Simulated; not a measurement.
**As started on top of a surface atom at the face of a (001) slab of diamond Si, 14.9 Å thick as cut, bare faces**

Wanted: surface relaxation, gap and band-edge positions (PBEsol and r²SCAN).

Method: density functional theory, PAW datasets, plane waves.

**1. The system as built**

49 atoms (48 Si, 1 As); a = 7.683 Å, b = 7.683 Å, c = 28.940 Å, α = 90.00°, β = 90.00°, γ = 90.00°. All atoms were shaken off their sites by about 0.02 Å along each axis; atoms next to an added one may be pushed further to make room. Defect site 1: (0.500, 0.342, 0.848). Starting moments add up to 1 μB.

The runs, in order: (2) PBEsol relaxation at a 3×3×1 mesh, on 1 × NVIDIA GB200 with 8 threads of Arm Neoverse-V2; (3) r²SCAN single point at a 2×2×1 mesh, on 1 × NVIDIA GB200 with 8 threads of Arm Neoverse-V2.

**2. Relaxing the atoms with PBEsol**

in.yaml reads:

```yaml
crystal:
  lattice:
    - [5.432790, 5.432790, 0.000000]
    - [-5.432790, 5.432790, 0.000000]
    - [0.000000, 0.000000, 28.940171]
  atoms:
    - { symbol: Si, position: [0.999556, 0.091600, 0.231815] }
    - { symbol: Si, position: [0.001250, 0.006322, 0.430748] }
    - { symbol: Si, position: [0.997892, 0.998939, 0.617569] }
    - { symbol: Si, position: [0.500983, 0.412804, 0.251952] }
    - { symbol: Si, position: [0.500962, 0.497356, 0.429467] }
    - { symbol: Si, position: [0.502040, 0.497015, 0.616794] }
    - { symbol: Si, position: [0.245537, 0.002632, 0.290066] }
    - { symbol: Si, position: [0.251140, 0.998755, 0.478543] }
    - { symbol: Si, position: [0.249729, 0.003195, 0.663661] }
    - { symbol: Si, position: [0.750909, 0.501178, 0.287841] }
    - { symbol: Si, position: [0.752356, 0.497591, 0.476393] }
    - { symbol: Si, position: [0.749257, 0.505588, 0.664855] }
    - { symbol: Si, position: [0.004373, 0.407685, 0.252026] }
    - { symbol: Si, position: [0.001483, 0.495927, 0.429377] }
    - { symbol: Si, position: [0.999267, 0.499913, 0.616560] }
    - { symbol: Si, position: [0.500824, 0.091884, 0.230987] }
    - { symbol: Si, position: [0.501650, 0.998585, 0.429725] }
    - { symbol: Si, position: [0.501245, 0.000078, 0.617510] }
    - { symbol: Si, position: [0.254201, 0.502830, 0.287371] }
    - { symbol: Si, position: [0.250332, 0.502417, 0.476393] }
    - { symbol: Si, position: [0.249889, 0.496349, 0.664081] }
    - { symbol: Si, position: [0.748596, 0.000700, 0.287912] }
    - { symbol: Si, position: [0.748234, 0.999774, 0.477882] }
    - { symbol: Si, position: [0.753181, 0.998714, 0.666095] }
    - { symbol: Si, position: [0.248876, 0.751645, 0.335824] }
    - { symbol: Si, position: [0.248633, 0.751060, 0.523829] }
    - { symbol: Si, position: [0.248423, 0.752040, 0.711401] }
    - { symbol: Si, position: [0.751524, 0.250659, 0.335429] }
    - { symbol: Si, position: [0.752593, 0.248760, 0.523349] }
    - { symbol: Si, position: [0.747613, 0.251683, 0.710384] }
    - { symbol: Si, position: [0.000133, 0.249527, 0.381722] }
    - { symbol: Si, position: [0.999665, 0.249077, 0.568973] }
    - { symbol: Si, position: [0.994523, 0.159730, 0.768684] }
    - { symbol: Si, position: [0.500951, 0.750561, 0.382041] }
    - { symbol: Si, position: [0.497490, 0.748897, 0.569865] }
    - { symbol: Si, position: [0.501194, 0.658180, 0.749131] }
    - { symbol: Si, position: [0.250677, 0.250770, 0.336061] }
    - { symbol: Si, position: [0.250180, 0.250544, 0.522313] }
    - { symbol: Si, position: [0.253577, 0.251413, 0.711704] }
    - { symbol: Si, position: [0.748134, 0.750299, 0.336105] }
    - { symbol: Si, position: [0.748977, 0.748697, 0.522752] }
    - { symbol: Si, position: [0.751194, 0.750123, 0.709961] }
    - { symbol: Si, position: [0.998397, 0.752430, 0.383635] }
    - { symbol: Si, position: [0.997572, 0.748384, 0.570344] }
    - { symbol: Si, position: [0.999935, 0.846185, 0.747134] }
    - { symbol: Si, position: [0.502759, 0.255343, 0.382575] }
    - { symbol: Si, position: [0.495776, 0.248722, 0.570121] }
    - { symbol: Si, position: [0.500894, 0.340509, 0.768080], spin: 0.5 }
    - { symbol: As, position: [0.497940, 0.344639, 0.848237], spin: 0.5 }
kpoints:
  mp_grid: { grid: [3, 3, 1] }
hamiltonian:
  xc: pbesol
magnetization:
  spin_polarized: true
scf:
  occupations: { method: fermi_dirac, width: 0.01 }
relax:
  f_tol: 0.03
  max_steps: 80
  escape_saddle: false
  adjacent_minimum: "off"
output:
  forces: true
  eigenvalues: true
  populations: true
```

Started as:

```
dft run in.yaml --threads 8 --pin off --max-ram 118750MiB --runs-dir r --events-out ev --progress --plain --backend cuda --devices 0, --max-vram 170GiB
```

Only the run's report was kept, not its log:

```csv
item,value
plane waves,33381
k points,5
bands,153
electrons,207
SCF iterations of the last step,5
free energy (eV),-34634.4530
E at zero smearing (eV),-34634.4528
Fermi energy (eV),1.428
magnetisation (μB),0.997
largest force (eV/Å),0.027 on atom 4
```

It took 18 s on 1 × NVIDIA GB200 with 8 threads of Arm Neoverse-V2, shared host; peak host memory 2.3 GiB.

Step by step:

```csv
accepted step,energy change (eV),largest force component (eV/Å),SCF cycles
1,0.000,1.563,25
2,-1.950,1.218,12
3,-2.993,0.704,11
4,-3.435,0.693,11
5,-3.825,0.828,12
6,-4.213,0.746,11
7,-4.445,0.359,9
8,-4.560,0.176,9
9,-4.607,0.101,10
10,-4.615,0.026,8
11,-4.615,0.026,5
```

Largest shifts, less the median shift:

```csv
atom,shift (Å),dx,dy,dz
As49,1.452,-0.812,0.830,-0.872
Si4,0.670,0.372,-0.383,0.404
Si13,0.633,0.327,-0.375,0.391
Si48,0.621,-0.052,0.041,-0.617
Si45,0.461,-0.238,0.238,-0.314
Si16,0.331,0.155,-0.165,0.241
Si1,0.323,0.167,-0.163,0.224
Si33,0.231,-0.047,0.106,-0.200
```

The shell about the placed atom As49 (Å):

```csv
atom,before (Å),after (Å),own shift (Å)
Si36,3.746,2.333,0.036
Si48,2.320,2.352,0.606
```

Bonds in the relaxed cell, counted within a distance cut:

```csv
pair,count,mean (Å),spread (Å),least,most
As–Si,2,2.343,0.010,2.333,2.352
Si–Si,92,2.355,0.023,2.291,2.422
```

Spacing of the frontier levels at a 3×3×1 mesh: 0.11 eV (1.368 to 1.480 eV).

Largest Löwdin moments: As49 +0.65, Si30 +0.05, Si39 +0.05, Si15 +0.04, Si27 +0.04, Si42 +0.04.

The top filled level lies 5.06 eV and the lowest empty level 4.95 eV below the vacuum level.

**3. r²SCAN single point**

in.yaml reads:

```yaml
crystal:
  lattice:
    - [5.432790, 5.432790, 0.000000]
    - [-5.432790, 5.432790, 0.000000]
    - [0.000000, 0.000000, 28.940171]
  atoms:
    - { symbol: Si, position: [0.000059, 0.060912, 0.240041] }
    - { symbol: Si, position: [0.000051, 0.992487, 0.430951] }
    - { symbol: Si, position: [0.000020, 0.003564, 0.620275] }
    - { symbol: Si, position: [0.500110, 0.342986, 0.266417] }
    - { symbol: Si, position: [0.500053, 0.507775, 0.430760] }
    - { symbol: Si, position: [0.500079, 0.495167, 0.622074] }
    - { symbol: Si, position: [0.250512, 0.013743, 0.287113] }
    - { symbol: Si, position: [0.252678, 0.994656, 0.477241] }
    - { symbol: Si, position: [0.263642, 0.005230, 0.663724] }
    - { symbol: Si, position: [0.750629, 0.488280, 0.289471] }
    - { symbol: Si, position: [0.752620, 0.505195, 0.476895] }
    - { symbol: Si, position: [0.764118, 0.496173, 0.665596] }
    - { symbol: Si, position: [0.000121, 0.342762, 0.266035] }
    - { symbol: Si, position: [0.000056, 0.507809, 0.429469] }
    - { symbol: Si, position: [0.000054, 0.499102, 0.614514] }
    - { symbol: Si, position: [0.500059, 0.062150, 0.239831] }
    - { symbol: Si, position: [0.500058, 0.993463, 0.429599] }
    - { symbol: Si, position: [0.500061, 0.001309, 0.613259] }
    - { symbol: Si, position: [0.249582, 0.488276, 0.289482] }
    - { symbol: Si, position: [0.247484, 0.505200, 0.476896] }
    - { symbol: Si, position: [0.236022, 0.496174, 0.665591] }
    - { symbol: Si, position: [0.749604, 0.013721, 0.287112] }
    - { symbol: Si, position: [0.747434, 0.994658, 0.477243] }
    - { symbol: Si, position: [0.736423, 0.005196, 0.663745] }
    - { symbol: Si, position: [0.250266, 0.753999, 0.331634] }
    - { symbol: Si, position: [0.250675, 0.749214, 0.525425] }
    - { symbol: Si, position: [0.252198, 0.752042, 0.710391] }
    - { symbol: Si, position: [0.750399, 0.241121, 0.341392] }
    - { symbol: Si, position: [0.750044, 0.250486, 0.522398] }
    - { symbol: Si, position: [0.762068, 0.246798, 0.713714] }
    - { symbol: Si, position: [0.000038, 0.249042, 0.387333] }
    - { symbol: Si, position: [0.000065, 0.246058, 0.569599] }
    - { symbol: Si, position: [0.000084, 0.173465, 0.762277] }
    - { symbol: Si, position: [0.500053, 0.748807, 0.379693] }
    - { symbol: Si, position: [0.500054, 0.740426, 0.572257] }
    - { symbol: Si, position: [0.500006, 0.656452, 0.750250] }
    - { symbol: Si, position: [0.249700, 0.241127, 0.341400] }
    - { symbol: Si, position: [0.250071, 0.250479, 0.522393] }
    - { symbol: Si, position: [0.238071, 0.246778, 0.713704] }
    - { symbol: Si, position: [0.749854, 0.753983, 0.331634] }
    - { symbol: Si, position: [0.749423, 0.749210, 0.525426] }
    - { symbol: Si, position: [0.747885, 0.751988, 0.710413] }
    - { symbol: Si, position: [0.000057, 0.751093, 0.379547] }
    - { symbol: Si, position: [0.000049, 0.756266, 0.571771] }
    - { symbol: Si, position: [0.000033, 0.889749, 0.736769] }
    - { symbol: Si, position: [0.500052, 0.251845, 0.387100] }
    - { symbol: Si, position: [0.500052, 0.257009, 0.569583] }
    - { symbol: Si, position: [0.500046, 0.348802, 0.747246], spin: 0.5 }
    - { symbol: As, position: [0.499745, 0.495479, 0.818594], spin: 0.5 }
kpoints:
  mp_grid: { grid: [2, 2, 1] }
hamiltonian:
  xc: r2scan
magnetization:
  spin_polarized: true
scf:
  occupations: { method: fermi_dirac, width: 0.01 }
output:
  forces: true
  eigenvalues: true
  populations: true
  eigenstates: { kpoints: [[0, 0, 0]], e_range: [-4.0, 4.0], localisation: true }
```

Started as:

```
dft run in.yaml --threads 8 --pin off --max-ram 118750MiB --runs-dir r --events-out ev --progress --plain --backend cuda --devices 0, --max-vram 170GiB
```

Only the run's report was kept, not its log:

```csv
item,value
plane waves,43269
k points,4
bands,153
electrons,207
SCF iterations,19
free energy (eV),-35527.7963
E at zero smearing (eV),-35527.7963
Fermi energy (eV),1.442
magnetisation (μB),1.000
largest force (eV/Å),0.237 on atom 16
```

It took 6.5 s on 1 × NVIDIA GB200 with 8 threads of Arm Neoverse-V2, shared host; peak host memory 4.1 GiB.

Spacing of the frontier levels at a 2×2×1 mesh: 0.21 eV (1.332 to 1.545 eV).

On these atoms r²SCAN leaves forces up to 0.24 eV/Å (on Si16), as they were relaxed at another level of theory (and may have been on other k points).

Where the spin sits (Löwdin, μB): As49 +0.78, Si30 +0.05, Si36 -0.05, Si39 +0.05, Si48 -0.05, Si27 +0.04.

Planar mean of the electrostatic potential energy along c, from the vacuum level:

(z (Å), v (eV)): (0.00, -0.01), (0.54, 0.00), (0.94, 0.00), (1.47, 0.01), (2.01, 0.01), (2.41, 0.02), (2.95, 0.03), (3.48, 0.03), (3.89, 0.03), (4.42, 0.02), (4.82, -0.02), (5.36, -0.23), (5.90, -1.05), (6.30, -2.87), (6.83, -6.64), (7.37, -9.44), (7.77, -11.53), (8.31, -12.93), (8.84, -9.41), (9.24, -8.92), (9.78, -10.72), (10.32, -8.83), (10.72, -9.70), (11.25, -10.60), (11.66, -8.76), (12.19, -10.41), (12.73, -10.25), (13.13, -8.49), (13.67, -10.81), (14.20, -9.59), (14.60, -8.73), (15.14, -10.98), (15.68, -8.92), (16.08, -9.31), (16.61, -10.93), (17.15, -8.66), (17.55, -9.88), (18.09, -10.32), (18.49, -8.51), (19.03, -10.56), (19.56, -9.97), (19.96, -8.52), (20.50, -11.55), (21.04, -11.85), (21.44, -10.73), (21.97, -8.55), (22.51, -3.99), (22.91, -2.29), (23.45, -1.58), (23.98, -1.36), (24.38, -1.12), (24.92, -0.30), (25.32, -0.13), (25.86, -0.07), (26.39, -0.05), (26.80, -0.04), (27.33, -0.03), (27.87, -0.02), (28.27, -0.02), (28.81, -0.01)

The top filled level lies 5.17 eV and the lowest empty level 4.95 eV below the vacuum level.

**4. What came out**

```
             level         time  k points  top filled to lowest empty (eV)  top filled below vacuum (eV)  moment (μB)
PBEsol, relaxation   18 s (GPU)     3×3×1                             0.11                          5.06         1.00
            r²SCAN  6.5 s (GPU)     2×2×1                             0.21                          5.17         1.00
```

```
            quantity                              value
          relaxation  11 recorded steps, 4.62 eV gained
       largest shift                      1.45 Å (As49)
          mean bonds         As–Si 2.343, Si–Si 2.355 Å
largest local moment                     +0.78 μB on As
```

**In words.** The relaxation lowers the energy by 4.62 eV; the largest shift is 1.45 Å (As49). The relaxation ran on other k points, so part of any difference from the later rows can come from the mesh. 
